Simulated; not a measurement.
# Nb2SbN: lattice vibrations and screening, part 4 of 4

This session takes Nb2SbN and sets out to find the equilibrium cell, tighten the relaxation for response calculations, compute the phonons at Γ and, if it has a gap, its response to an electric field and read the electric field gradients at the nuclei.

DFT PBE, scalar-relativistic, plane waves, PAW. The steps go on from the part before. This is a trial structure built by rule; it need not be a known or stable form of this composition.

## 6. Linear response at Γ

input.yaml

```yaml
crystal:
  lattice:
    - [3.2537828524, 0.0, 0.0]
    - [-1.6268914262, 2.8178586086, 0.0]
    - [0.0, 0.0, 6.928420106]
  atoms:
    - { symbol: Nb, position: [0.3333333333, 0.6666666667, 0.161785813] }
    - { symbol: Nb, position: [0.6666666667, 0.3333333333, 0.838214187] }
    - { symbol: Sb, position: [0.0, 0.0, 0.5] }
    - { symbol: "N", position: [0.0, 0.0, 0.0] }
basis:
  ecutwfc: 420
kpoints:
  mp_grid: { grid: [15, 15, 6] }
hamiltonian:
  xc: pbe
scf:
  occupations: { method: fermi_dirac, width: 0.15 }
output:
  eigenvalues: true
phonons:
  method: dfpt
  eigenvectors: true
```

Log:

```text
Warning: RAYON_NUM_THREADS=1 ignored (pool sized by the plan → 1); use --threads N
band count auto-derived: 29 (N_el = 46.0; filled up to band 23; 28 by the electrons, moments and atoms)
Engine: dft, aarch64-unknown-linux-gnu
Pseudopotentials: kind: paw
Pseudopotential: Nb, paw, valence charge 13, recommended cutoff 420 eV (normal), Nb.paw
Pseudopotential: Sb, paw, valence charge 15, recommended cutoff 420 eV (normal), Sb.paw
Pseudopotential: N, paw, valence charge 5, recommended cutoff 420 eV (normal), N.paw
Functional definition: PBE
  parameter kappa = 0.804
  parameter beta = 0.06672455060314922
  exchange = pbe_x(kappa = kappa, mu = beta*pi^2/3)
  correlation = pbe_c(beta = beta)
Crystal: 4 atoms, lattice volume = 63.525 Å³
Basis set: ecut = 420 eV, 1259 PW (Γ), exchange–correlation on 48×48×96 points (8 copies of the dense FFT grid, shifted against one another)
Bands: 29, of which v1, the nominal top of the filled ones, is band 23 counted from 1 (22 counted from 0)
Symmetry: 12 space group operations
k-points: 368 of 1350 (irreducible under 2 space group operations, time reversal used)
Non-local potential: Nb, projectors of the file, l = 0: 3, l = 1: 2, l = 2: 2, l = 3: 1
Non-local potential: Sb, projectors of the file, l = 0: 2, l = 1: 2, l = 2: 2, l = 3: 2
Non-local potential: N, projectors of the file, l = 0: 2, l = 1: 2, l = 2: 1
PAW form: soft (Blöchl's): semilocal exchange-correlation on the pseudo side does not see the compensation charge
PAW one-centre angular grid: Nb, 590 points (default); XC on 64 Gauss nodes
PAW one-centre angular grid: Sb, 590 points (default); XC on 64 Gauss nodes
PAW one-centre angular grid: N, 110 points (default); XC on 64 Gauss nodes
Initial density: superposition of atomic densities (neutral atoms: chi_scale 0, normalization atom), corrected by the library's trained network
Initial wavefunctions: pseudopotential atomic-orbital guess
Functional: x = pbe(κ = 0.804, μ = 0.2195149727645171), c = pbe(β = 0.06672455060314922)
SCF iter   1: F=—  HF=-15975.220759 eV  |F-HF|=—  |Δ(HF+E_count)|=         —  Δρ=7.08e-3  dr2=1.59e-1  ethr=1.77e-3  ⟨swp⟩=5.5  Hψ=47068  notcnv=0
preconditioner: auto → Kerker (q_TF=auto, 2.585 Å⁻¹)  [metal: Δε(μ)=0.013 eV  Ē_g=7.687 eV  σ=0.150 eV  W_gap=0.02  n_scr=22 (ndim 8)  ℏωp=20.8 eV  f_vac=0.000  D(μ)=2.11/eV (n_scr^D=22)]
SCF iter   2: F=—  HF=-15975.208440 eV  |F-HF|=—  |Δ(HF+E_count)|=   1.23e-2  Δρ=4.22e-3  dr2=6.86e-2  ethr=3.45e-4  ⟨swp⟩=1.0  Hψ=13616  notcnv=0
SCF iter   3: F=—  HF=-15975.199210 eV  |F-HF|=—  |Δ(HF+E_count)|=   9.23e-3  Δρ=7.96e-4  dr2=1.25e-3  ethr=1.49e-4  ⟨swp⟩=2.0  Hψ=12005  notcnv=0
SCF iter   4: F=—  HF=-15975.198984 eV  |F-HF|=—  |Δ(HF+E_count)|=   2.26e-4  Δρ=2.36e-4  dr2=3.74e-5  ethr=2.73e-6  ⟨swp⟩=2.0  Hψ=12432  notcnv=0
SCF iter   5: F=—  HF=-15975.198982 eV  |F-HF|=—  |Δ(HF+E_count)|=   2.49e-6  Δρ=6.01e-5  dr2=1.76e-6  ethr=8.13e-8  ⟨swp⟩=2.7  Hψ=19364  notcnv=0
SCF iter   6: F=—  HF=-15975.198981 eV  |F-HF|=—  |Δ(HF+E_count)|=   6.55e-7  Δρ=1.39e-5  dr2=1.42e-7  ethr=3.82e-9  ⟨swp⟩=2.9  Hψ=16929  notcnv=0
SCF iter   7: F=—  HF=-15975.198981 eV  |F-HF|=—  |Δ(HF+E_count)|=   1.24e-8  Δρ=3.84e-6  dr2=1.06e-8  ethr=3.09e-10  ⟨swp⟩=2.0  Hψ=15589  notcnv=0
SCF iter   8: F=—  HF=-15975.198981 eV  |F-HF|=—  |Δ(HF+E_count)|=   1.34e-9  Δρ=7.99e-7  dr2=3.69e-10  ethr=2.29e-11  ⟨swp⟩=2.0  Hψ=13756  notcnv=0
SCF iter   9: F=—  HF=-15975.198981 eV  |F-HF|=—  |Δ(HF+E_count)|=  5.46e-12  Δρ=1.45e-7  dr2=1.14e-11  ethr=1.00e-12  ⟨swp⟩=2.0  Hψ=14097  notcnv=0
SCF iter  10: F=-15975.198981 eV  HF=-15975.198981 eV  |F-HF|=0.00e0  |Δ(HF+E_count)|=  7.28e-12  Δρ=2.98e-8  dr2=4.27e-13  ethr=1.00e-12  ⟨swp⟩=5.1  Hψ=42354  notcnv=0
SCF 1 converged in 10 iterations: F = -15975.198981 eV  dr2 = 4.27e-13
DFPT response loops at Γ: preconditioner auto → Kerker (q_TF=auto, 2.585 Å⁻¹) (partly filled bands, converged f_vac=0.000); β = 1.00, the filter's whole step (`scf.mixing.beta` (0.50) is not read by the response loops under this deck's `scf.mixing.preconditioner`; to damp them name `kerker` or `kerker_dos`, under which they read `scf.mixing.beta`, and type it under 1.00, their step now; both keys bind the ground state too); Broyden in place of MSR1
SCF converged after 10 iterations
Free energy (F): -15975.198981 eV
Harris-Foulkes:  -15975.198981 eV  (|F-HF|=0.00e0)
Internal energy: -15975.029259 eV  (E = F + TS)
E sigma→0 (E₀):  -15975.114120 eV
Entropy (-TS):   -0.169722 eV (-42.430 meV/atom)
Fermi energy:    17.115805 eV
--- Per-component energies (eV) ---
  E_band       = -216.351103
  E_kinetic    = 1129.179772
  E_local      = -2892.047680  (includes V_loc(G=0)·N_el)
  E_nonlocal   = 648.063160
  E_hartree    = 1114.871336
  E_xc         = -551.051847
  E_vxc        = -600.807957  (∫ρ·V_xc dr)
  E_paw        = -10850.610582  (= ΣΔE_a)
  E_vpaw       = -730.481174  (= ΣTr[D̂ρ^β])
  E_aug_tail   = 0.000111  (compensation charges beyond the density's cutoff)
  E_ewald      = -4573.433530
  E_smearing   = -0.169722  (= −TS)
  E_closure    = -0.000000  (closes the sum)
  Σ components = -15975.198981   (vs F -15975.198981, Δ=0.00e0)
--- Band table (eV; the first three rows and the last of 368) ---
  k-point 0: bands = ["-38.4234", "-38.2890", "-14.9079", "-14.3305", "-14.3305", "-14.2069", "-14.2069", "-14.1630", "-12.0369", "-12.0369", "-11.9777", "-11.9296", "-11.9296", "0.9438", "5.0385", "9.4111", "10.9702", "10.9702", "13.0621", "15.9209", "15.9209", "16.1776", "17.7864", "17.7864", "18.3013", "18.3013", "18.3384", "18.4947", "21.6348"]
  k-point 1: bands = ["-38.4234", "-38.2891", "-14.9062", "-14.3299", "-14.3299", "-14.2076", "-14.2076", "-14.1652", "-12.0369", "-12.0369", "-11.9774", "-11.9296", "-11.9296", "0.9534", "5.0016", "9.5256", "10.9703", "10.9703", "12.8195", "15.8808", "15.8808", "16.3025", "17.7958", "17.7958", "18.3532", "18.4107", "18.4107", "18.7651", "21.6019"]
  k-point 2: bands = ["-38.4233", "-38.2891", "-14.9026", "-14.3287", "-14.3287", "-14.2089", "-14.2089", "-14.1698", "-12.0368", "-12.0368", "-11.9769", "-11.9295", "-11.9295", "0.9729", "4.9296", "9.7866", "10.9705", "10.9705", "12.3534", "15.8071", "15.8071", "16.4683", "17.8148", "17.8148", "18.3823", "18.6370", "18.6370", "19.5488", "21.5370"]
  k-point 367: bands = ["-38.3358", "-38.2821", "-14.8951", "-14.7505", "-14.6237", "-14.3625", "-14.3065", "-14.1922", "-12.0253", "-11.9723", "-11.9583", "-11.9436", "-11.9107", "1.3000", "7.5742", "10.6118", "10.8828", "11.4062", "12.9825", "13.9377", "14.2769", "15.7402", "16.3845", "16.9182", "18.3939", "18.7400", "19.5755", "20.2477", "20.7950"]
--- Phonons (Γ-DFPT): 6 representative perturbations + reference, on 368 of 1350 k-points (Σ response iterations 19) ---
  k mesh reduced under 2 symmetry operations, with k and −k counted as one. Each operation leaves every solved perturbation unchanged. A smaller set is not used because it would not reduce the number of displacements times k-points to solve
  ASR residual: 1.301e-3 → 0.000e0 eV/Å²; symmetrization residual: 9.002e-6 eV/Å²
  ASR residual per site (eV/Å²): 1.30e-3 1.30e-3 2.32e-5 2.30e-4
  Γ frequencies (cm⁻¹): 0.00 0.00 0.00 74.93 74.93 146.94 146.94 162.71 231.68 442.90 477.95 477.95
  non-analytic LO–TO correction: not included (Born effective charges unavailable; polar crystals: no LO–TO splitting at Γ)
```

Wall time 7.5 min (1 thread of an Arm CPU, shared host); peak memory 2.2 GiB.

Optical levels at the zone centre, without the three acoustic modes (i: imaginary):

```
cm⁻¹   meV  modes
  75   9.3      2
 147  18.2      2
 163  20.2      1
 232  28.7      1
 443  54.9      1
 478  59.3      2
```

Displacements in the lowest optical mode (75 cm⁻¹), eigenvector over the root of the mass, scaled so that the longest move is 1. It is one member of a degenerate level, so its direction within the level is arbitrary.

```
atom     x      y     z
 Nb1  0.00   0.60  0.00
 Nb2  0.00   0.60  0.00
 Sb3  0.00  -1.00  0.00
  N4  0.00   0.73  0.00
```

Displacements in the highest mode (478 cm⁻¹), eigenvector over the root of the mass, scaled so that the longest move is 1. It is one member of a degenerate level, so its direction within the level is arbitrary.

```
atom     x      y     z
 Nb1  0.00  -0.08  0.00
 Nb2  0.00  -0.08  0.00
 Sb3  0.00   0.01  0.00
  N4  0.00   1.00  0.00
```

## 7. Electric field gradients at the nuclei

input.yaml, as its differences from that of step 6:

```diff
@@ -19,5 +19,11 @@
 output:
+  forces: true
+  stress: true
   eigenvalues: true
-phonons:
-  method: dfpt
-  eigenvectors: true
+  efg: {}
+checkpoint:
+  read: start.run
+  write: ck
+  compress: false
+  write_wavefunctions: false
+  write_every: 100000
```

Log (excerpt; [...] marks lines left out):

```text
Warning: RAYON_NUM_THREADS=1 ignored (pool sized by the plan → 1); use --threads N
band count auto-derived: 29 (N_el = 46.0; filled up to band 23; 28 by the electrons, moments and atoms)
Nb, Sb: output.efg is read without spin–orbit coupling, which moves field gradients at and beside such atoms by some per cent and up to a factor of two; PAW files take it under magnetization.noncollinear and magnetization.spin_orbit
[...]
Pseudopotentials: kind: paw
[...]
            electrostatic potential = -6143.359935 V   contact ρ = none
  atom   2  Nb V_zz =    -0.737382   η = 0.0000   by run symmetry: allowed
            electrostatic potential = -6143.359935 V   contact ρ = none
  atom   3  Sb V_zz =   -16.270249   η = 0.0000   by run symmetry: allowed
            electrostatic potential = -8416.972739 V   contact ρ = none
  atom   4  N  V_zz =    -0.453241   η = 0.0000   by run symmetry: allowed
            electrostatic potential = -523.073377 V   contact ρ = none
--- Band table (eV; the first three rows and the last of 146) ---
[...]
```

Wall time 13 s (1 thread of an Arm CPU, shared host); peak memory 0.59 GiB.

One row a distinct site:

```
atom  V_zz (10²¹ V/m²)     η
 Nb1            -0.737  0.00
 Sb3            -16.27  0.00
  N4            -0.453  0.00
```

## 8. Results

The summary covers parts 1 to 4. Changes of volume or cell count from the first structure of part 1.

| quantity | value |
| --- | --- |
| relaxed cell | a = 3.254 Å, b = 3.254 Å, c = 6.928 Å, α = 90.00°, β = 90.00°, γ = 120.00° |
| space group (0.01 Å) | P-3m1 (No. 164) |
| volume | 15.88 Å³/atom |
| formation energy (elements from runs with the same settings, not shown) | -0.51 eV/atom |
| optical modes at Γ | 75 to 478 cm⁻¹ |
| largest V_zz, in size | 16.27 ×10²¹ V/m² at Sb |

The cell grew by 12.7 % in volume on relaxing. The shape changed too: the edges of the input's cell moved by -0.4, -0.4, +13.6 %. No zone-centre mode is imaginary. That tests stability at Γ alone. Sb3 feels the strongest gradient, -16.27 ×10²¹ V/m². η is zero at all sites: each lies on an axis of threefold or higher symmetry, or has no gradient. Spin-orbit coupling is left out, which matters for gradients at heavy nuclei. Spin-orbit coupling is left out for Sb. For a metal these values are sensitive to the k mesh.
